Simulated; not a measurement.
**SbI (element-swapped structure): how the settings move a relaxation**

Aim: see which settings change the result for SbI (element-swapped structure), by how much, and at what cost.

Computed with an electronic-structure code (reference: DFT PBE, plane waves, PAW, scalar-relativistic, no spin polarisation, unless a step's input says otherwise).

### Step 1. The structure to begin with

The structure is cubic, space group Pm-3m (No. 221). Conventional cell: a = 3.838 Å, b = 3.838 Å, c = 3.838 Å, α = 90.00°, β = 90.00°, γ = 90.00°. I (site symmetry m-3m) has 8 Sb at 3.32 Å as nearest neighbours. Sb (site symmetry m-3m) is surrounded by 8 I at 3.32 Å.

As a file:

```
I Sb
1.0
     3.83789    0.00000    0.00000
     0.00000    3.83789    0.00000
     0.00000    0.00000    3.83789
I Sb
1 1
Direct
  0.50000 0.50000 0.50000
  0.00000 0.00000 0.00000
```

### Step 2. The reference run

File input.yaml:

```yaml
crystal:
  lattice:
    - [3.837887, 0.0, 0.0]
    - [0.0, 3.837887, 0.0]
    - [0.0, 0.0, 3.837887]
  atoms:
    - { symbol: I, position: [0.5, 0.5, 0.5] }
    - { symbol: Sb, position: [0.0, 0.0, 0.0] }
  symmetry: { tolerance: 0.0003 }
kpoints:
  mp_grid: { grid: [5, 5, 5], shift: [0, 0, 0] }
magnetization:
  spin_polarized: false
scf:
  occupations: { method: methfessel_paxton, width: 0.2299 }
hamiltonian:
  pseudopotentials: { kind: paw }
  xc: pbe
basis:
  ecutwfc: 420
output:
  forces: true
  stress: true
  eigenvalues: true
relax:
  max_steps: 40
  cell: {}
```

Launch:

```bash
$ dft run input.yaml --threads 1 --pin off --max-ram 2560MiB --backend cpu --events-out ev --progress --plain --runs-dir out
```

The program printed, shortened:

```text
Warning: RAYON_NUM_THREADS=1 ignored (pool sized by the plan → 1); use --threads N
[...]
Pseudopotentials: kind: paw
Pseudopotential: I, paw, valence charge 17, recommended cutoff 420 eV (normal), I.paw
Pseudopotential: Sb, paw, valence charge 15, recommended cutoff 420 eV (normal), Sb.paw
Functional definition: PBE
[...]
Crystal: 2 atoms, lattice volume = 56.530 Å³
Basis set: ecut = 420 eV, 1141 PW (Γ), exchange–correlation on 54×54×54 points (8 copies of the dense FFT grid, shifted against one another)
Bands: 20, of which v1, the nominal top of the filled ones, is band 16 counted from 1 (15 counted from 0)
Symmetry: 48 space group operations
Space group: Pm-3m (ITA 221), of the structure as read, at distance tolerance 1.2e-3 Å
k-points: 10 of 125
[...]
SCF iter   1: F=—  HF=-13996.560050 eV  |F-HF|=—  |Δ(HF+E_count)|=         —  Δρ=1.12e-3  dr2=4.49e-4  ethr=1.77e-3  ⟨swp⟩=5.8  Hψ=950  notcnv=0
[...]
relax step   1: F+E_penalty+E_count = -13996.55889133 eV  Δ(F+E_penalty+E_count) = +0.000e0 eV  max|allowed force component| = 1.264e-29 eV/Å  Δτ_max = 0.0000 Å  P = +4.122 GPa  Ω = 56.530 Å³  (6 SCF iters, dr2 threshold 1.00e-7 eV, accepted)
[...]
relax step   4: F+E_penalty+E_count = -13996.61330559 eV  Δ(F+E_penalty+E_count) = -8.598e-5 eV  max|allowed force component| = 2.432e-30 eV/Å  Δτ_max = 0.0000 Å  P = -0.004 GPa  Ω = 61.206 Å³  energy of the carried Pulay correction = -8.447e-4 eV  (4 SCF iters, dr2 threshold 3.19e-8 eV, accepted)
[...]
SCF converged after 6 iterations
Stability not checked: this state was not tested for a lower state beside it, because cold or Methfessel-Paxton smearing, or corrected tetrahedra, fill the levels in a way that the test cannot read (fill_not_monotonic; see scf.lower_state_search)
Free energy (F): -13996.613982 eV
[...]
E sigma→0 (E₀):  -13996.611895 eV
Entropy (-TS):   -0.008349 eV (-4.174 meV/atom)
Fermi energy:    10.350793 eV
[...]
--- Forces (eV/Å), atoms counted from 1 ---
  atom   1  I      0.00000000     0.00000000    -0.00000000
  atom   2  Sb     0.00000000     0.00000000    -0.00000000
[...]
--- Stress (GPa, compression-positive) ---
       -0.014775       0.000000      -0.000000
        0.000000      -0.014775      -0.000000
       -0.000000      -0.000000      -0.014775
  P = ⅓ Tr σ = -0.0148 GPa (-0.148 kbar)
--- Band table (eV; the first three rows and the last of 10) ---
  k-point 0: bands = ["-35.8033", "-35.8033", "-35.7987", "-35.7987", "-35.7987", "-19.2788", "-19.2788", "-19.2675", "-19.2675", "-19.2675", "-4.3032", "1.7413", "6.8007", "6.8007", "6.8007", "12.8444", "12.8444", "12.8444", "13.1226", "13.1226"]
[...]
--- Relaxed structure (4 steps of the walk, 4 accepted, 1 SCFs on fresh bases) ---
  F+E_penalty+E_count = -13996.61398220 eV   max|allowed force component| = 4.602e-30 eV/Å   (the final SCF, on the basis selected at the relaxed cell)
  cell:  # Å, volume = 61.2061 Å³
    - [3.9409262369105793, 8.345696425678021e-34, 5.135813185032629e-34]
    - [3.2098832406453932e-34, 3.9409262369105793, 2.5679065925163143e-34]
    - [5.135813185032629e-34, 2.5679065925163143e-34, 3.9409262369105793]
  atoms:
    - { symbol: I, position: [0.5, 0.5, 0.5] }
    - { symbol: Sb, position: [1.8400080902378186e-34, 1.4636427990528036e-35, -1.254550970616928e-35] }
```

Wall time 5.1 s (1 thread of Intel Xeon Platinum 8488C (Sapphire Rapids), shared host); peak memory 0.38 GiB.

### Step 3. Changed: pseudopotentials.kind nc

Changes to input.yaml since step 2:

```diff
@@ -16,3 +16,3 @@
 hamiltonian:
-  pseudopotentials: { kind: paw }
+  pseudopotentials: { kind: nc }
   xc: pbe
```

Launch:

```bash
$ dft run input.yaml --threads 1 --pin off --max-ram 2560MiB --backend cpu --events-out ev --progress --plain --runs-dir out
```

The program printed, shortened:

```text
Warning: basis.ecutwfc = 420 eV is below the records' recommended 1088.45545 eV, and the density's cutoff is lower with it unless basis.ecutrho_ratio is high enough to keep the records' density cutoff: compare with a run at a higher cutoff
Warning: RAYON_NUM_THREADS=1 ignored (pool sized by the plan → 1); use --threads N
[...]
Pseudopotentials: kind: nc
Pseudopotential: I, nc, valence charge 7, recommended cutoff 952.398519 eV (normal), I.nc.paw
Pseudopotential: Sb, nc, valence charge 15, recommended cutoff 1088.45545 eV (normal), Sb.nc.paw
Functional definition: PBE
[...]
Crystal: 2 atoms, lattice volume = 56.530 Å³
Basis set: ecut = 420 eV, 1141 PW (Γ), exchange–correlation on 54×54×54 points (8 copies of the dense FFT grid, shifted against one another)
Bands: 15, of which v1, the nominal top of the filled ones, is band 11 counted from 1 (10 counted from 0)
Symmetry: 48 space group operations
Space group: Pm-3m (ITA 221), of the structure as read, at distance tolerance 1.2e-3 Å
k-points: 10 of 125
[...]
  atom   1  I      0.00000000     0.00000000     0.00000000
  atom   2  Sb    -0.00000000     0.00000000     0.00000000
[...]
--- Stress (GPa, compression-positive) ---
        0.007596      -0.000000      -0.000000
       -0.000000       0.007596       0.000000
       -0.000000       0.000000       0.007596
  P = ⅓ Tr σ = 0.0076 GPa (0.076 kbar)
--- Band table (eV; the first three rows and the last of 10) ---
  k-point 0: bands = ["-17.9056", "-17.9056", "-17.3514", "-17.3514", "-17.3514", "-5.2067", "0.1773", "6.1088", "6.1088", "6.1088", "12.1458", "12.1458", "12.1458", "12.7587", "12.7587"]
[...]
--- Relaxed structure (19 steps of the walk, 17 accepted, 9 SCFs on fresh bases) ---
  F+E_penalty+E_count = -2820.01152225 eV   max|allowed force component| = 3.287e-31 eV/Å   (the final SCF, on the basis selected at the relaxed cell)
  cell:  # Å, volume = 58.8724 Å³
    - [3.890188166613159, 3.158725726497609e-33, -7.708735220112452e-34]
    - [3.030330396871791e-33, 3.890188166613159, 0.0]
    - [-7.066758571983374e-34, 0.0, 3.890188166613159]
  atoms:
    - { symbol: I, position: [0.49999999999999994, 0.49999999999999994, 0.49999999999999994] }
    - { symbol: Sb, position: [1.785795531221324e-47, -3.60279048520109e-47, 3.773644466973513e-48] }
```

Run time: 26 s. Hardware: 1 thread of Intel Xeon Platinum 8488C (Sapphire Rapids), shared host; peak memory 0.29 GiB.

A change of potentials puts the total energy on another scale; the final volume goes from 61.21 to 58.87 Å³. The cutoff is far under what these potentials recommend, so these values carry a basis error that can be large. Cost: 143 SCF cycles against 26, 26 s against 5.1 s.

### Step 4. Changed: mixing.algorithm msr1, mixing.beta 0.05

Changes to input.yaml since step 2:

```diff
@@ -15,2 +15,3 @@
   occupations: { method: methfessel_paxton, width: 0.2299 }
+  mixing: { algorithm: msr1, beta: 0.05 }
 hamiltonian:
```

Launch:

```bash
$ dft run input.yaml --threads 1 --pin off --max-ram 2560MiB --backend cpu --events-out ev --progress --plain --runs-dir out
```

The program printed, shortened:

```text
Warning: RAYON_NUM_THREADS=1 ignored (pool sized by the plan → 1); use --threads N
[...]
Pseudopotentials: kind: paw
Pseudopotential: I, paw, valence charge 17, recommended cutoff 420 eV (normal), I.paw
Pseudopotential: Sb, paw, valence charge 15, recommended cutoff 420 eV (normal), Sb.paw
Functional definition: PBE
[...]
Crystal: 2 atoms, lattice volume = 56.530 Å³
Basis set: ecut = 420 eV, 1141 PW (Γ), exchange–correlation on 54×54×54 points (8 copies of the dense FFT grid, shifted against one another)
Bands: 20, of which v1, the nominal top of the filled ones, is band 16 counted from 1 (15 counted from 0)
Symmetry: 48 space group operations
Space group: Pm-3m (ITA 221), of the structure as read, at distance tolerance 1.2e-3 Å
k-points: 10 of 125
[...]
SCF iter   1: F=—  HF=-13996.560050 eV  |F-HF|=—  |Δ(HF+E_count)|=         —  Δρ=1.12e-3  dr2=4.49e-4  ethr=1.77e-3  ⟨swp⟩=5.8  Hψ=950  notcnv=0
[...]
        0.000000      -0.014808       0.000000
        0.000000       0.000000      -0.014808
  P = ⅓ Tr σ = -0.0148 GPa (-0.148 kbar)
--- Band table (eV; the first three rows and the last of 10) ---
  k-point 0: bands = ["-35.8033", "-35.8033", "-35.7987", "-35.7987", "-35.7987", "-19.2789", "-19.2789", "-19.2675", "-19.2675", "-19.2675", "-4.3032", "1.7413", "6.8007", "6.8007", "6.8007", "12.8444", "12.8444", "12.8444", "13.1226", "13.1226"]
[...]
--- Relaxed structure (4 steps of the walk, 4 accepted, 1 SCFs on fresh bases) ---
  F+E_penalty+E_count = -13996.61398219 eV   max|allowed force component| = 2.064e-29 eV/Å   (the final SCF, on the basis selected at the relaxed cell)
  cell:  # Å, volume = 61.2062 Å³
    - [3.940927290432745, -1.813584030964647e-33, 1.0191379289049122e-33]
    - [-1.5567933717130154e-33, 3.940927290432745, 0.0]
    - [1.147533258530728e-33, 0.0, 3.940927290432745]
  atoms:
    - { symbol: I, position: [0.49999999999999994, 0.49999999999999994, 0.49999999999999994] }
    - { symbol: Sb, position: [1.003640776493466e-34, -1.0454591421830553e-35, -1.2545509706154066e-35] }
```

Wall time 5.9 s (1 thread of Intel Xeon Platinum 8488C (Sapphire Rapids), shared host); peak memory 0.38 GiB.

Same state: the changed mixing leaves the energy within 0.5 meV/atom. Cost: 34 SCF cycles against 26.

### Step 5. Changed: symmetry.detect false, tolerance left out

Changes to input.yaml since step 2:

```diff
@@ -8,3 +8,3 @@
     - { symbol: Sb, position: [0.0, 0.0, 0.0] }
-  symmetry: { tolerance: 0.0003 }
+  symmetry: { detect: false }
 kpoints:
```

Launch:

```bash
$ dft run input.yaml --threads 1 --pin off --max-ram 2560MiB --backend cpu --events-out ev --progress --plain --runs-dir out
```

The program printed, shortened:

```text
Warning: RAYON_NUM_THREADS=1 ignored (pool sized by the plan → 1); use --threads N
the start keeps a symmetry that the run doesn't impose, so 2 atoms are moved at random by 1.00e-2 Å, to let the relaxation leave a saddle point. relax.escape_saddle: false keeps them in place
[...]
Pseudopotentials: kind: paw
Pseudopotential: I, paw, valence charge 17, recommended cutoff 420 eV (normal), I.paw
Pseudopotential: Sb, paw, valence charge 15, recommended cutoff 420 eV (normal), Sb.paw
Functional definition: PBE
[...]
Crystal: 2 atoms, lattice volume = 56.530 Å³
Basis set: ecut = 420 eV, 1141 PW (Γ), exchange–correlation on 54×54×54 points (8 copies of the dense FFT grid, shifted against one another)
Bands: 20, of which v1, the nominal top of the filled ones, is band 16 counted from 1 (15 counted from 0)
Symmetry: 1 space group operations
k-points: 63 of 125 (time reversal used)
[...]
SCF iter   1: F=—  HF=-13996.560284 eV  |F-HF|=—  |Δ(HF+E_count)|=         —  Δρ=1.09e-3  dr2=4.04e-4  ethr=1.77e-3  ⟨swp⟩=5.4  Hψ=5856  notcnv=0
[...]
WARN: the relaxation ended near the 48 symmetry operations of its rattled start. A stable structure does so, and so can a saddle point along a move or strain that wasn't checked. `relax.random_displacement` or `relax.escape_saddle: true` tries the moves, and a distorted `crystal.lattice` a strain
[...]
  atom   2  Sb    -0.00001875    -0.00036635    -0.00012492
[...]
--- Stress (GPa, compression-positive) ---
       -0.015162       0.000010       0.000004
        0.000010      -0.014925       0.000065
        0.000004       0.000065      -0.015135
  P = ⅓ Tr σ = -0.0151 GPa (-0.151 kbar)
--- Band table (eV; the first three rows and the last of 63) ---
  k-point 0: bands = ["-35.8034", "-35.8034", "-35.7988", "-35.7988", "-35.7988", "-19.2790", "-19.2789", "-19.2677", "-19.2676", "-19.2676", "-4.3033", "1.7412", "6.8004", "6.8005", "6.8009", "12.8442", "12.8442", "12.8444", "13.1223", "13.1226"]
[...]
--- Relaxed structure (4 steps of the walk, 4 accepted, 1 SCFs on fresh bases) ---
  F+E_penalty+E_count = -13996.61398196 eV   max|allowed force component| = 3.663e-4 eV/Å   (the final SCF, on the basis selected at the relaxed cell)
  cell:  # Å, volume = 61.2066 Å³
    - [3.940996549565135, -1.089363916508248e-6, -3.8301838343471526e-7]
    - [-1.089363916508248e-6, 3.940832956451891, -7.000184034106563e-6]
    - [-3.8301838343471526e-7, -7.000184034106563e-6, 3.940977649819901]
  atoms:
    - { symbol: I, position: [0.5003568340116626, 0.4998074048690806, 0.5002638561322135] }
    - { symbol: Sb, position: [0.0003645431697012343, -4.192783630415468e-5, 0.00031521280701211023] }
```

It took 34 s on 1 thread of Intel Xeon Platinum 8488C (Sapphire Rapids), shared host; peak memory 0.45 GiB.

Same state: the changed use of symmetry leaves the energy within 0.5 meV/atom. Cost: 25 SCF cycles against 26, 34 s against 5.1 s.

### Step 6. Variant: starting moments, spin_polarized true, chi_scale 0.0, ecutrho_ratio 6

File input.yaml:

```yaml
crystal:
  lattice:
    - [3.837887, 0.0, 0.0]
    - [0.0, 3.837887, 0.0]
    - [0.0, 0.0, 3.837887]
  atoms:
    - { symbol: I, position: [0.5, 0.5, 0.5], spin: 0.2 }
    - { symbol: Sb, position: [0.0, 0.0, 0.0], spin: 0.2 }
  symmetry: { tolerance: 0.0003 }
kpoints:
  mp_grid: { grid: [5, 5, 5], shift: [0, 0, 0] }
magnetization:
  spin_polarized: true
scf:
  occupations: { method: methfessel_paxton, width: 0.2299 }
  initial_density: { chi_scale: 0.0 }
hamiltonian:
  pseudopotentials: { kind: paw }
  xc: pbe
basis:
  ecutwfc: 420
  ecutrho_ratio: 6
output:
  forces: true
  stress: true
  eigenvalues: true
relax:
  max_steps: 40
  cell: {}
```

Launch:

```bash
$ dft run input.yaml --threads 1 --pin off --max-ram 2560MiB --backend cpu --events-out ev --progress --plain --runs-dir out
```

The program printed, shortened:

```text
Warning: RAYON_NUM_THREADS=1 ignored (pool sized by the plan → 1); use --threads N
[...]
Pseudopotentials: kind: paw
Pseudopotential: I, paw, valence charge 17, recommended cutoff 420 eV (normal), I.paw
Pseudopotential: Sb, paw, valence charge 15, recommended cutoff 420 eV (normal), Sb.paw
Functional definition: PBE
[...]
Crystal: 2 atoms, lattice volume = 56.530 Å³
Basis set: ecut = 420 eV, 1141 PW (Γ), exchange–correlation on 64×64×64 points (8 copies of the dense FFT grid, shifted against one another)
Bands: 21, of which v1, the nominal top of the filled ones, is band 16 counted from 1 (15 counted from 0)
Symmetry: 48 space group operations
Space group: Pm-3m (ITA 221), of the structure as read, at distance tolerance 1.2e-3 Å
Magnetic group: BNS 221.92 (UNI 1594), of the structure as read, at distance tolerance 1.2e-3 Å
k-points: 10 of 125
[...]
Starting moments: Σ|m| = 0.4 μB on 2 of 2 sites
[...]
WARN: the starting moments were not kept: the SCF closed with an absolute magnetisation of 3.7e-6 μB, where they sum to 0.4 μB in size (2 sites). That is at most 0.1 of that sum. Measured as dr2_m measures the in/out step, that magnetisation stands 8.2e-13 eV from none, at or under the [...]
Entropy (-TS):   -0.008349 eV (-4.174 meV/atom)
Fermi energy:    10.350805 eV
[...]
--- Forces (eV/Å), atoms counted from 1 ---
  atom   1  I      0.00000000     0.00000000     0.00000000
  atom   2  Sb    -0.00000000    -0.00000000     0.00000000
[...]
--- Stress (GPa, compression-positive) ---
       -0.014725      -0.000000       0.000000
       -0.000000      -0.014725       0.000000
        0.000000       0.000000      -0.014725
  P = ⅓ Tr σ = -0.0147 GPa (-0.147 kbar)
--- Band table (eV; the first three rows and the last of 20) ---
[... band rows left out ...]
[...]
--- Relaxed structure (4 steps of the walk, 4 accepted, 1 SCFs on fresh bases) ---
  F+E_penalty+E_count = -13996.61397422 eV   max|allowed force component| = 3.405e-29 eV/Å   (the final SCF, on the basis selected at the relaxed cell)
  cell:  # Å, volume = 61.2061 Å³
    - [3.9409251918978208, 7.703719777548943e-34, -5.296307347064899e-34]
    - [8.9876730738071e-34, 3.9409251918978208, 3.209883240645393e-35]
    - [-4.012354050806742e-34, 3.209883240645393e-35, 3.9409251918978208]
  atoms:
    - { symbol: I, position: [0.49999999999999994, 0.49999999999999994, 0.49999999999999994] }
    - { symbol: Sb, position: [1.3381877019913587e-34, -2.718193769670866e-35, -1.2545509706170228e-35] }
```

Wall time 10 s (1 thread of Intel Xeon Platinum 8488C (Sapphire Rapids), shared host); peak memory 0.41 GiB.

With the changed spin polarisation, start and numerical grids the energy stays within 0.5 meV/atom: no moment survives, so both runs end on the same non-magnetic state.

### Step 7. Comparison

| run | ending | energy change | pressure (GPa) | gap (eV) | force (eV/Å) | cycles | time |
| --- | --- | --- | --- | --- | --- | --- | --- |
| reference | converged | 0 | 0.0 | 0.00 | 0.00 | 26 | 5.1 s |
| 1: pseudopotentials.kind nc | converged | not comparable | 0.0 | 0.00 | 0.00 | 143 | 26 s |
| 2: mixing.algorithm msr1, mixing.beta 0.05 | converged | 0.0 meV/atom | 0.0 | 0.00 | 0.00 | 34 | 5.9 s |
| 3: symmetry.detect false, tolerance left out | converged | 0.0 meV/atom | 0.0 | 0.00 | 0.00 | 25 | 34 s |
| 4: starting moments, spin_polarized true, chi_scale 0.0, ecutrho_ratio 6 | converged | 0.0 meV/atom | 0.0 | 0.00 | 0.00 | 36 | 10 s |

**Reading.** Of the converged runs whose energies compare with the reference's, none moves it noticeably. Run 1 ran under the cutoff that the potentials recommend, as the log warns, so basis error is mixed into its values, and swamps them where the cutoff is far short. Of the variants the dearest is «symmetry.detect false, tolerance left out» (34 s), the cheapest «mixing.algorithm msr1, mixing.beta 0.05» (5.9 s), on a shared host.

The reference has limits of its own: its mesh is coarse for a cell with so small a gap or none.
